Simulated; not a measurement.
# TeO3: the cost of one run

Computed with an electronic-structure code (DFT PBE, scalar-relativistic, plane waves, PAW, unless a step's input says otherwise).

## 1. Starting point

Symmetry: P6/mmm, No. 191, hexagonal system. Conventional cell: a = 3.407 Å, b = 3.407 Å, c = 7.242 Å, α = 90.00°, β = 90.00°, γ = 120.00°. Around Te (site symmetry 6/mmm) lie 2 O at 1.55 Å. O (site symmetry 6mm) has 1 Te at 1.55 Å in its first shell of neighbours. O (site symmetry 6/mmm) is surrounded by 2 O at 2.07 Å.

As a file:

```cif
data_structure
_symmetry_space_group_name_H-M 'P 1'
_symmetry_Int_Tables_number 1
_cell_length_a 3.4073
_cell_length_b 3.4073
_cell_length_c 7.2422
_cell_angle_alpha 90.000
_cell_angle_beta 90.000
_cell_angle_gamma 120.000
_cell_volume 72.82
loop_
_atom_site_label
_atom_site_type_symbol
_atom_site_fract_x
_atom_site_fract_y
_atom_site_fract_z
_atom_site_occupancy
Te1 Te 0.00000 0.00000 0.00000 1
O1 O 0.00000 0.00000 0.78533 1
O2 O 0.00000 0.00000 0.21467 1
O3 O 0.00000 0.00000 0.50000 1
```

Recipe of the guess: random cell by space group and Wyckoff sites (P6/mmm, No. 191). Its size is a rough estimate.

## 2. The guess as it stands, on a coarse mesh

File input.yaml:

```yaml
crystal:
  lattice:
    - [3.4072937, 0.0, 0.0]
    - [-1.70364685, 2.9508029, 0.0]
    - [0.0, 0.0, 7.24223809]
  atoms:
    - { symbol: Te, position: [0.0, 0.0, 0.0] }
    - { symbol: O, position: [0.0, 0.0, 0.78533491] }
    - { symbol: O, position: [0.0, 0.0, 0.21466509] }
    - { symbol: O, position: [0.0, 0.0, 0.5] }
basis:
  ecutwfc: 420
kpoints:
  mp_grid: { grid: [6, 6, 4] }
hamiltonian:
  xc: pbe
scf:
  occupations: { method: gaussian, width: 0.1 }
  lower_state_search: "off"
output:
  forces: true
  stress: true
  eigenvalues: true
```

Command:

```console
> dft run input.yaml --threads 1 --pin off --max-ram 2560MiB --backend cpu --events-out ev --progress --plain --runs-dir out
```

Q: Estimate wall time and peak memory on 1 thread of Arm Neoverse V1, shared host.

About 1.9 s, with a peak of 0.32 GiB.
